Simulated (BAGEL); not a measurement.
# HF/3-21G (density fitting with qzvpp-jkfit) run of CH3BCl2O (BCl2(OMe))

What is the vertical singlet–triplet gap of CH3BCl2O (BCl2(OMe)) at HF/3-21G (density fitting with qzvpp-jkfit)? 

Program for the calculation: BAGEL 1.2.2.

### Step 1. The structure to begin with

CH3BCl2O: 8 atoms, total charge 0, spin state singlet. As SMILES, `COB(Cl)Cl`. Geometry: relaxed at GFN2-xTB.

Bond lengths: B1–Cl2 1.753 Å, B1–Cl3 1.729 Å, B1–O4 1.320 Å, O4–C5 1.417 Å, C5–H6 1.090 Å, C5–H7 1.090 Å, C5–H8 1.091 Å. Angles: Cl2–B1–Cl3 119.6°, Cl2–B1–O4 123.3°, Cl3–B1–O4 117.1°, B1–O4–C5 127.7°, O4–C5–H6 107.7°, O4–C5–H7 107.9°, O4–C5–H8 111.3°, H6–C5–H7 109.6°, H6–C5–H8 110.3°, H7–C5–H8 110.0°.

### Step 2. A single-point energy at HF/3-21G (density fitting with qzvpp-jkfit)

Input file calc.json:

```json
{ "bagel": [

{
  "title": "molecule",
  "basis": "3-21g",
  "df_basis": "qzvpp-jkfit",
  "angstrom": true,
  "geometry": [
    { "atom": "B", "xyz": [       0.327770,       1.051600,       0.692450 ] },
    { "atom": "Cl", "xyz": [       2.039220,       0.678310,       0.630620 ] },
    { "atom": "Cl", "xyz": [      -0.207630,       2.469780,       1.524760 ] },
    { "atom": "O", "xyz": [      -0.598470,       0.300500,       0.125820 ] },
    { "atom": "C", "xyz": [      -0.413010,      -0.898650,      -0.605840 ] },
    { "atom": "H", "xyz": [      -0.919110,      -0.782680,      -1.564320 ] },
    { "atom": "H", "xyz": [      -0.875350,      -1.709810,      -0.042990 ] },
    { "atom": "H", "xyz": [       0.646570,      -1.109050,      -0.760510 ] }
  ]
},

{
  "title": "hf"
},

{
  "title": "print",
  "file": "orbitals.molden",
  "orbitals": true
}

]}
```

Started as:

```sh
$ BAGEL_NUM_THREADS=1 BAGEL calc.json > calc.out
```

The log of the run:

```text
* using 1 threads per process

  ===============================================================
  ===============================================================

  *** Geometry ***

  { "atom" : "B", "xyz" : [      0.619396,      1.987236,      1.308541 ] },
  { "atom" : "Cl", "xyz" : [      3.853567,      1.281820,      1.191699 ] },
  { "atom" : "Cl", "xyz" : [     -0.392364,      4.667208,      2.881379 ] },
  { "atom" : "O", "xyz" : [     -1.130944,      0.567863,      0.237765 ] },
  { "atom" : "C", "xyz" : [     -0.780476,     -1.698202,     -1.144872 ] },
  { "atom" : "H", "xyz" : [     -1.736866,     -1.479051,     -2.956136 ] },
  { "atom" : "H", "xyz" : [     -1.654172,     -3.231073,     -0.081239 ] },
  { "atom" : "H", "xyz" : [      1.221840,     -2.095801,     -1.437156 ] },

  Number of auxiliary basis functions:      537

  Since a DF basis is specified, we compute 2- and 3-index integrals:
    o Being stored without compression. Storage requirement is 0.015 GB

  Number of basis functions:       59
  Number of electrons      :       56

    * METHOD: MOLECULE                             0.19

  *** RHF ***

  === Nuclear Repulsion ===
   260.1538108992

      * DIIS with orbital gradients will be used.

  === RHF iteration (3-21g) ===
      0      -1053.00206000          0.01718965           0.05
      1      -1053.08362565          0.00972800           0.05
      2      -1053.10471132          0.00138015           0.05
      3      -1053.10542955          0.00041454           0.05
      4      -1053.10550828          0.00006223           0.05
      5      -1053.10551223          0.00001726           0.05
      6      -1053.10551250          0.00000542           0.05
      7      -1053.10551252          0.00000164           0.05
      8      -1053.10551253          0.00000029           0.05
      9      -1053.10551253          0.00000015           0.05
     10      -1053.10551253          0.00000004           0.05
     11      -1053.10551253          0.00000001           0.05
     12      -1053.10551253          0.00000000           0.05
    * SCF iteration converged.

    * Permanent dipole moment:
           (    0.213855,     1.211983,     0.779612) a.u.

    * METHOD: HF                                   0.77

    * METHOD: PRINT                                0.01

  ===============================================================
```

Run time: 1.1 s. Hardware: 1 thread of Arm Neoverse V2, shared host; peak memory 0.1 GiB.

### Step 3. The triplet at the same level

Input file job.json:

```json
{ "bagel": [

{
  "title": "molecule",
  "basis": "3-21g",
  "df_basis": "qzvpp-jkfit",
  "angstrom": true,
  "geometry": [
    { "atom": "B", "xyz": [    0.327770,    1.051600,    0.692450 ] },
    { "atom": "Cl", "xyz": [    2.039220,    0.678310,    0.630620 ] },
    { "atom": "Cl", "xyz": [   -0.207630,    2.469780,    1.524760 ] },
    { "atom": "O", "xyz": [   -0.598470,    0.300500,    0.125820 ] },
    { "atom": "C", "xyz": [   -0.413010,   -0.898650,   -0.605840 ] },
    { "atom": "H", "xyz": [   -0.919110,   -0.782680,   -1.564320 ] },
    { "atom": "H", "xyz": [   -0.875350,   -1.709810,   -0.042990 ] },
    { "atom": "H", "xyz": [    0.646570,   -1.109050,   -0.760510 ] }
  ]
},
{ "title": "uhf", "nopen": 2 },
{ "title": "print", "file": "orbitals.molden", "orbitals": true }

]}
```

Started as:

```sh
$ BAGEL_NUM_THREADS=1 BAGEL job.json > job.out
```

The log of the run:

```text
* using 1 threads per process

  ===============================================================
  ===============================================================

  *** Geometry ***

  { "atom" : "B", "xyz" : [      0.619396,      1.987236,      1.308541 ] },
  { "atom" : "Cl", "xyz" : [      3.853567,      1.281820,      1.191699 ] },
  { "atom" : "Cl", "xyz" : [     -0.392364,      4.667208,      2.881379 ] },
  { "atom" : "O", "xyz" : [     -1.130944,      0.567863,      0.237765 ] },
  { "atom" : "C", "xyz" : [     -0.780476,     -1.698202,     -1.144872 ] },
  { "atom" : "H", "xyz" : [     -1.736866,     -1.479051,     -2.956136 ] },
  { "atom" : "H", "xyz" : [     -1.654172,     -3.231073,     -0.081239 ] },
  { "atom" : "H", "xyz" : [      1.221840,     -2.095801,     -1.437156 ] },

  Number of auxiliary basis functions:      537

  Since a DF basis is specified, we compute 2- and 3-index integrals:
    o Being stored without compression. Storage requirement is 0.015 GB

  Number of basis functions:       59
  Number of electrons      :       56

    * METHOD: MOLECULE                             0.19

  *** Open-shell HF ***

  === Nuclear Repulsion ===
   260.1538108992

      * DIIS with orbital gradients will be used.

  === UHF iteration (3-21g) ===
      0      -1052.67648190          0.02943349           0.10
      1      -1052.79008628          0.01998203           0.10
      2      -1052.82316705          0.01009794           0.10
      3      -1052.83615270          0.00473003           0.10
      4      -1052.84475123          0.00180544           0.10
      5      -1052.84646747          0.00067310           0.10
      6      -1052.84664089          0.00042705           0.10
      7      -1052.84673497          0.00011464           0.10
      8      -1052.84674640          0.00006553           0.10
      9      -1052.84674909          0.00002181           0.10
     10      -1052.84674947          0.00001839           0.10
     11      -1052.84674974          0.00001671           0.10
     12      -1052.84675017          0.00001472           0.10
     13      -1052.84675095          0.00001073           0.10
     14      -1052.84675149          0.00000646           0.10
     15      -1052.84675166          0.00000336           0.10
     16      -1052.84675169          0.00000170           0.10
     17      -1052.84675169          0.00000082           0.10
     18      -1052.84675169          0.00000040           0.10
     19      -1052.84675169          0.00000021           0.10
     20      -1052.84675169          0.00000015           0.12
     21      -1052.84675169          0.00000011           0.13
     22      -1052.84675169          0.00000010           0.13
     23      -1052.84675169          0.00000009           0.13
     24      -1052.84675169          0.00000007           0.13
     25      -1052.84675169          0.00000004           0.13
     26      -1052.84675169          0.00000001           0.13
     27      -1052.84675169          0.00000001           0.13
    * SCF iteration converged.

    * S^2 (UHF) is 2.0195

    * Permanent dipole moment:
           (    1.325326,     2.493173,     1.690532) a.u.

    * METHOD: UHF                                  3.13

    * METHOD: PRINT                                0.01

  ===============================================================
```

Run time: 3.6 s. Hardware: 1 thread of Arm Neoverse V2, shared host; peak memory 0.1 GiB.

### Step 4. Results

At HF/3-21G (density fitting with qzvpp-jkfit):

| quantity | value |
| --- | --- |
| singlet: total energy | -1053.10551 Eh |
| singlet: dipole moment | 3.70 D |
| singlet: HOMO energy | -12.42 eV |
| singlet: LUMO energy | 3.84 eV |
| singlet: HOMO–LUMO gap | 16.25 eV |
| triplet: total energy | -1052.84675 Eh |
| triplet: dipole moment | 8.36 D |
| triplet: ⟨S²⟩ | 2.019 |
| vertical energy of the triplet above the singlet | 7.041 eV |

**Reading.** At this shape the triplet lies 7.04 eV (679 kJ/mol) above the singlet.
